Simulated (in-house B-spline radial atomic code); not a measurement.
# Ir: excited configurations

Aim: the energies of several excited configurations of Ir above a reference configuration, each from its own self-consistent run.

The numbers are computed with in-house B-spline radial atomic code version 1 (scalar-relativistic (spin-free one-electron X2C) LC-wPBE, spin-polarised, spherical density, exact exchange averaged over the configuration, Fermi nucleus, basis-set limit), except any that are marked as measured or tabulated.

## (1) What is computed

```
element       : iridium (Z = 77)
charge        : 0
electrons     : 77
configuration : [Xe] 4f14 5d7 6s2
Hamiltonian   : scalar-relativistic (X2C)
nucleus       : Fermi, rms radius 5.403 fm
```

Outer shells as boxes (Hund's rule):

[Xe] 4f14 5d7 6s2
```
[Xe] core
4f [↑↓][↑↓][↑↓][↑↓][↑↓][↑↓][↑↓]
5d [↑↓][↑↓][↑ ][↑ ][↑ ]
6s [↑↓]
```

Where spins are not typed, each open shell is filled with up spins first.

Input settings:

```ini
Z = 77
electrons = 77.0
configuration = [Xe] 4f14 5d7 6s2
hamiltonian = x2c
method = lc_wpbe
spin_polarised = True
nucleus = fermi
rms_radius = 5.4032
mass_number = 193
atomic_mass = 192.962923753
speed_of_light = 137.035999084
exact_exchange = averaged over the configuration
```

The reference is known from an earlier run: -17829.411410 hartree in all. Up to eight levels, counted from the top:

```
orbital  occupation  energy (eV)  <r> (bohr)
  4f up           7      -67.567      0.5365
4f down           7      -67.267      0.5345
  5p up           3      -61.286       1.142
5p down           3      -59.080       1.133
  5d up           5      -12.213       1.684
5d down           2      -10.266       1.734
  6s up           1       -9.573       2.855
6s down           1       -8.538       2.996
```

## (2) [Kr] 4d10 4f14 5s2 5p5 5d7 5f1 6s2

Changes to the settings of step 1:

```diff
@@ -2,3 +2,3 @@
 electrons = 77.0
-configuration = [Xe] 4f14 5d7 6s2
+configuration = [Kr] 4d10 4f14 5s2 5p5 5d7 5f1 6s2
 hamiltonian = x2c
```

Started as:

```bash
python run_scf.py task.json out
```

One command runs all members of the session, one after another, from task.json.

The program writes no log. Results of the run, from its result record (rounded, main fields):

```text
{
  "status": "converged",
  "iterations": 12,
  "energy [hartree]": {"total": -17827.2495236, "kinetic": 20325.9390937, "nuclear": -44733.9634105, "coulomb": 6932.46833434, "exact_exchange": -16.1263183198, "xc": -335.567222737},
  "orbitals [hartree, bohr; first row names the columns]": [
    ["name", "occ", "eps", "<r>"],
    ["1s up", 1.0, -2788.2827, 0.016611],
    ["1s down", 1.0, -2788.2784, 0.016611],
    ["2s up", 1.0, -488.25628, 0.072778],
    ["2s down", 1.0, -488.24587, 0.072778],
    ["2p up", 3.0, -425.97788, 0.065633],
    ["2p down", 3.0, -425.96765, 0.065632],
    ["3s up", 1.0, -114.7484, 0.18991],
    ["3s down", 1.0, -114.74331, 0.18991],
    ["3p up", 3.0, -96.428796, 0.19047],
    ["3p down", 3.0, -96.422791, 0.19047],
    ["3d up", 5.0, -75.466552, 0.17324],
    ["3d down", 5.0, -75.457775, 0.17324],
    ["4s up", 1.0, -25.02357, 0.42337],
    ["4s down", 1.0, -25.011387, 0.4234],
    ["4p up", 3.0, -18.978815, 0.44961],
    ["4p down", 3.0, -18.967236, 0.44959],
    ["4d up", 5.0, -11.347076, 0.47871],
    ["4d down", 5.0, -11.333159, 0.47841],
    ["4f up", 7.0, -2.9554697, 0.53552],
    ["4f down", 7.0, -2.9322976, 0.5323],
    ["5s up", 1.0, -4.2742043, 0.97802],
    ["5s down", 1.0, -4.1643669, 0.97295],
    ["5p up", 3.0, -2.6894396, 1.1273],
    ["5p down", 2.0, -2.5625136, 1.1225],
    ["5d up", 5.0, -0.82434935, 1.561],
    ["5d down", 2.0, -0.71594949, 1.6119],
    ["5f up", 1.0, -0.036169316, 17.175],
    ["6s up", 1.0, -0.61324269, 2.5693],
    ["6s down", 1.0, -0.56970558, 2.6636]
  ],
  "sum_r [bohr^k]": {"-1": 602.3723, "1": 60.64668, "2": 379.4421},
  "energy_minus_base [hartree]": 2.1618863
}
```

Wall time 8.6 s (1 thread, shared host).

energy_minus_base is the energy less that of the reference run.

## (3) Run with [Kr] 4d9 4f14 5s2 5p6 5d7 6s2 7d1

Changes to the settings of step 2:

```diff
@@ -2,3 +2,3 @@
 electrons = 77.0
-configuration = [Kr] 4d10 4f14 5s2 5p5 5d7 5f1 6s2
+configuration = [Kr] 4d9 4f14 5s2 5p6 5d7 6s2 7d1
 hamiltonian = x2c
```

From the record:

```text
{
  "status": "converged",
  "iterations": 10,
  "energy [hartree]": {"total": -17818.3741321, "kinetic": 20317.8487904, "nuclear": -44690.9491345, "coulomb": 6905.53097101, "exact_exchange": -16.1088624697, "xc": -334.695896511},
  "orbitals [hartree, bohr; first row names the columns]": [
    ["name", "occ", "eps", "<r>"],
    ["1s up", 1.0, -2788.8579, 0.016611],
    ["1s down", 1.0, -2788.8578, 0.016611],
    ["2s up", 1.0, -488.86642, 0.072775],
    ["2s down", 1.0, -488.82858, 0.072773],
    ["2p up", 3.0, -426.58821, 0.06563],
    ["2p down", 3.0, -426.55803, 0.065628],
    ["3s up", 1.0, -115.2449, 0.18988],
    ["3s down", 1.0, -115.23029, 0.18987],
    ["3p up", 3.0, -96.926367, 0.19043],
    ["3p down", 3.0, -96.909678, 0.19041],
    ["3d up", 5.0, -75.984693, 0.17316],
    ["3d down", 5.0, -75.955429, 0.17317],
    ["4s up", 1.0, -25.444082, 0.42239],
    ["4s down", 1.0, -25.380672, 0.42249],
    ["4p up", 3.0, -19.380967, 0.44804],
    ["4p down", 3.0, -19.318461, 0.44818],
    ["4d up", 5.0, -11.728916, 0.47559],
    ["4d down", 4.0, -11.668265, 0.47585],
    ["4f up", 7.0, -3.2959484, 0.52328],
    ["4f down", 7.0, -3.2397373, 0.52266],
    ["5s up", 1.0, -4.3567722, 0.96728],
    ["5s down", 1.0, -4.2876766, 0.96445],
    ["5p up", 3.0, -2.7389976, 1.113],
    ["5p down", 3.0, -2.6449623, 1.1077],
    ["5d up", 5.0, -0.83476675, 1.5386],
    ["5d down", 2.0, -0.75558626, 1.5669],
    ["6s up", 1.0, -0.61502205, 2.5644],
    ["6s down", 1.0, -0.57543146, 2.6442],
    ["7d up", 1.0, -0.034711579, 20.742]
  ],
  "sum_r [bohr^k]": {"-1": 601.8153, "1": 64.3347, "2": 545.6265},
  "energy_minus_base [hartree]": 11.0372778
}
```

It took 13 s on 1 thread, shared host.

## (4) Run with [Xe] 4f14 5d7 6s1 6d1

Changes to the settings of step 3:

```diff
@@ -2,3 +2,3 @@
 electrons = 77.0
-configuration = [Kr] 4d9 4f14 5s2 5p6 5d7 6s2 7d1
+configuration = [Xe] 4f14 5d7 6s1 6d1
 hamiltonian = x2c
```

From the record:

```text
{
  "status": "converged",
  "iterations": 11,
  "energy [hartree]": {"total": -17829.1601103, "kinetic": 20327.9394423, "nuclear": -44757.2781075, "coulomb": 6952.41708552, "exact_exchange": -16.3775878655, "xc": -335.860942759},
  "orbitals [hartree, bohr; first row names the columns]": [
    ["name", "occ", "eps", "<r>"],
    ["1s up", 1.0, -2787.9758, 0.016611],
    ["1s down", 1.0, -2787.9752, 0.016611],
    ["2s up", 1.0, -487.96918, 0.072779],
    ["2s down", 1.0, -487.96188, 0.072778],
    ["2p up", 3.0, -425.68825, 0.065634],
    ["2p down", 3.0, -425.68249, 0.065633],
    ["3s up", 1.0, -114.47002, 0.18992],
    ["3s down", 1.0, -114.46759, 0.18991],
    ["3p up", 3.0, -96.149884, 0.19047],
    ["3p down", 3.0, -96.147113, 0.19047],
    ["3d up", 5.0, -75.187651, 0.17324],
    ["3d down", 5.0, -75.182548, 0.17324],
    ["4s up", 1.0, -24.744935, 0.42338],
    ["4s down", 1.0, -24.738309, 0.42341],
    ["4p up", 3.0, -18.7001, 0.44961],
    ["4p down", 3.0, -18.694022, 0.44961],
    ["4d up", 5.0, -11.068453, 0.47873],
    ["4d down", 5.0, -11.061405, 0.47865],
    ["5s up", 1.0, -4.016133, 0.9841],
    ["5s down", 1.0, -3.9615263, 0.98002],
    ["5p up", 3.0, -2.4510642, 1.1428],
    ["5p down", 3.0, -2.3656633, 1.1308],
    ["4f up", 7.0, -2.6788253, 0.53657],
    ["4f down", 7.0, -2.6667342, 0.53448],
    ["5d up", 5.0, -0.64797972, 1.6537],
    ["5d down", 2.0, -0.56125861, 1.6655],
    ["6s up", 1.0, -0.52866656, 2.6719],
    ["6d up", 1.0, -0.061167025, 10.515]
  ],
  "sum_r [bohr^k]": {"-1": 602.6727, "1": 53.2283, "2": 175.7564},
  "energy_minus_base [hartree]": 0.251299513
}
```

Wall time 8.4 s (1 thread, shared host).

## (5) Configuration [Kr] 4d10 4f14 5s2 5p5 5d7 6s2 6p1

Changes to the settings of step 4:

```diff
@@ -2,3 +2,3 @@
 electrons = 77.0
-configuration = [Xe] 4f14 5d7 6s1 6d1
+configuration = [Kr] 4d10 4f14 5s2 5p5 5d7 6s2 6p1
 hamiltonian = x2c
```

From the record:

```text
{
  "status": "converged",
  "iterations": 11,
  "energy [hartree]": {"total": -17827.4174608, "kinetic": 20326.0787535, "nuclear": -44748.8681026, "coulomb": 6947.13655164, "exact_exchange": -16.1504722792, "xc": -335.61419099},
  "orbitals [hartree, bohr; first row names the columns]": [
    ["name", "occ", "eps", "<r>"],
    ["1s up", 1.0, -2788.0885, 0.016611],
    ["1s down", 1.0, -2788.084, 0.016611],
    ["2s up", 1.0, -488.0632, 0.072778],
    ["2s down", 1.0, -488.05284, 0.072778],
    ["2p up", 3.0, -425.78476, 0.065633],
    ["2p down", 3.0, -425.77442, 0.065632],
    ["3s up", 1.0, -114.55556, 0.18991],
    ["3s down", 1.0, -114.55036, 0.18991],
    ["3p up", 3.0, -96.235957, 0.19047],
    ["3p down", 3.0, -96.229809, 0.19047],
    ["3d up", 5.0, -75.273756, 0.17324],
    ["3d down", 5.0, -75.264896, 0.17324],
    ["4s up", 1.0, -24.830773, 0.42337],
    ["4s down", 1.0, -24.81842, 0.4234],
    ["4p up", 3.0, -18.78603, 0.44961],
    ["4p down", 3.0, -18.774253, 0.44959],
    ["4d up", 5.0, -11.154365, 0.47872],
    ["4d down", 5.0, -11.140193, 0.47841],
    ["4f up", 7.0, -2.7628192, 0.53551],
    ["4f down", 7.0, -2.7393286, 0.53229],
    ["5s up", 1.0, -4.0815909, 0.97784],
    ["5s down", 1.0, -3.9713215, 0.97286],
    ["5p up", 3.0, -2.4960122, 1.1269],
    ["5p down", 2.0, -2.3688934, 1.1219],
    ["5d up", 5.0, -0.63320771, 1.5815],
    ["5d down", 2.0, -0.52123512, 1.6225],
    ["6s up", 1.0, -0.46244447, 2.719],
    ["6s down", 1.0, -0.38399643, 2.7771],
    ["6p up", 1.0, -0.20666251, 3.7385]
  ],
  "sum_r [bohr^k]": {"-1": 602.5655, "1": 47.59456, "2": 73.72425},
  "energy_minus_base [hartree]": 1.99394905
}
```

Wall time 4.1 s (1 thread, shared host).

## (6) [Xe] 4f13 5d7 6s2 6p1

Changes to the settings of step 5:

```diff
@@ -2,3 +2,3 @@
 electrons = 77.0
-configuration = [Kr] 4d10 4f14 5s2 5p5 5d7 6s2 6p1
+configuration = [Xe] 4f13 5d7 6s2 6p1
 hamiltonian = x2c
```

From the record:

```text
{
  "status": "converged",
  "iterations": 11,
  "energy [hartree]": {"total": -17826.9643351, "kinetic": 20326.8528561, "nuclear": -44728.2221124, "coulomb": 6925.58513238, "exact_exchange": -16.1403445568, "xc": -335.039866731},
  "orbitals [hartree, bohr; first row names the columns]": [
    ["name", "occ", "eps", "<r>"],
    ["1s up", 1.0, -2788.3677, 0.016611],
    ["1s down", 1.0, -2788.3676, 0.016611],
    ["2s up", 1.0, -488.4105, 0.072782],
    ["2s down", 1.0, -488.40143, 0.072782],
    ["2p up", 3.0, -426.12322, 0.065638],
    ["2p down", 3.0, -426.11596, 0.065637],
    ["3s up", 1.0, -114.98893, 0.18994],
    ["3s down", 1.0, -114.95995, 0.18991],
    ["3p up", 3.0, -96.667713, 0.1905],
    ["3p down", 3.0, -96.638006, 0.19047],
    ["3d up", 5.0, -75.6978, 0.17328],
    ["3d down", 5.0, -75.67168, 0.17324],
    ["4s up", 1.0, -25.205351, 0.42248],
    ["4s down", 1.0, -25.15239, 0.42258],
    ["4p up", 3.0, -19.142412, 0.44822],
    ["4p down", 3.0, -19.091755, 0.44832],
    ["4d up", 5.0, -11.49119, 0.47598],
    ["4d down", 5.0, -11.439698, 0.4761],
    ["5s up", 1.0, -4.1561556, 0.96801],
    ["5s down", 1.0, -4.0820419, 0.96547],
    ["5p up", 3.0, -2.5399648, 1.1137],
    ["5p down", 3.0, -2.4423618, 1.1087],
    ["4f up", 7.0, -3.0773752, 0.52392],
    ["4f down", 6.0, -3.0218941, 0.52328],
    ["5d up", 5.0, -0.64032357, 1.5596],
    ["5d down", 2.0, -0.55603421, 1.5781],
    ["6s up", 1.0, -0.46116311, 2.7138],
    ["6s down", 1.0, -0.38633694, 2.7571],
    ["6p up", 1.0, -0.20596541, 3.7376]
  ],
  "sum_r [bohr^k]": {"-1": 602.298, "1": 47.69391, "2": 73.43386},
  "energy_minus_base [hartree]": 2.44707474
}
```

It took 4.2 s on 1 thread, shared host.

## (7) Configuration [Xe] 4f13 5d7 6s2 7p1

Changes to the settings of step 6:

```diff
@@ -2,3 +2,3 @@
 electrons = 77.0
-configuration = [Xe] 4f13 5d7 6s2 6p1
+configuration = [Xe] 4f13 5d7 6s2 7p1
 hamiltonian = x2c
```

From the record:

```text
{
  "status": "converged",
  "iterations": 11,
  "energy [hartree]": {"total": -17826.8303125, "kinetic": 20326.7484397, "nuclear": -44716.51585, "coulomb": 6914.05487412, "exact_exchange": -16.1177405742, "xc": -335.00003578},
  "orbitals [hartree, bohr; first row names the columns]": [
    ["name", "occ", "eps", "<r>"],
    ["1s up", 1.0, -2788.5203, 0.016611],
    ["1s down", 1.0, -2788.5205, 0.016611],
    ["2s up", 1.0, -488.56221, 0.072782],
    ["2s down", 1.0, -488.55309, 0.072782],
    ["2p up", 3.0, -426.27497, 0.065638],
    ["2p down", 3.0, -426.26779, 0.065637],
    ["3s up", 1.0, -115.14045, 0.18994],
    ["3s down", 1.0, -115.11156, 0.18991],
    ["3p up", 3.0, -96.819234, 0.1905],
    ["3p down", 3.0, -96.78964, 0.19047],
    ["3d up", 5.0, -75.849284, 0.17328],
    ["3d down", 5.0, -75.823221, 0.17324],
    ["4s up", 1.0, -25.356856, 0.42248],
    ["4s down", 1.0, -25.304023, 0.42258],
    ["4p up", 3.0, -19.29391, 0.44821],
    ["4p down", 3.0, -19.243403, 0.44832],
    ["4d up", 5.0, -11.642634, 0.47597],
    ["4d down", 5.0, -11.591333, 0.4761],
    ["5s up", 1.0, -4.3076489, 0.96816],
    ["5s down", 1.0, -4.2337675, 0.96555],
    ["5p up", 3.0, -2.6922046, 1.1141],
    ["5p down", 3.0, -2.5945831, 1.1092],
    ["4f up", 7.0, -3.2287829, 0.52393],
    ["4f down", 6.0, -3.1735332, 0.52328],
    ["5d up", 5.0, -0.79071375, 1.5417],
    ["5d down", 2.0, -0.70938042, 1.571],
    ["6s up", 1.0, -0.57444108, 2.5694],
    ["6s down", 1.0, -0.53186637, 2.6595],
    ["7p up", 1.0, -0.069457047, 10.975]
  ],
  "sum_r [bohr^k]": {"-1": 602.1463, "1": 54.58765, "2": 189.8043},
  "energy_minus_base [hartree]": 2.58109731
}
```

It took 9.6 s on 1 thread, shared host.

## (8) Energies above the reference

| net move | configuration | 2|M_S|+1 | energy above the reference (eV) | largest <r> (bohr) |
| --- | --- | --- | --- | --- |
| 6s → 6d | [Xe] 4f14 5d7 6s1 6d1 | 6 | 6.838 | 10.5 |
| 5p → 6p | [Kr] 4d10 4f14 5s2 5p5 5d7 6s2 6p1 | 6 | 54.258 | 3.74 |
| 5p → 5f | [Kr] 4d10 4f14 5s2 5p5 5d7 5f1 6s2 | 6 | 58.828 | 17.2 |
| 4f → 6p | [Xe] 4f13 5d7 6s2 6p1 | 6 | 66.588 | 3.74 |
| 4f → 7p | [Xe] 4f13 5d7 6s2 7p1 | 6 | 70.235 | 11.0 |
| 4d → 7d | [Kr] 4d9 4f14 5s2 5p6 5d7 6s2 7d1 | 6 | 300.34 | 20.7 |

At the bottom stands 6s → 6d (6.838 eV), at the top 4d → 7d (300.34 eV). 5 of them lie more than 60 % above minus the reference's highest level (8.538 eV), in the range where a state can decay by emitting an electron. The reference has 2|M_S|+1 = 4; 6 of the configurations differ from it in spin. These are spherical averages at the typed spins, not spectroscopic levels.
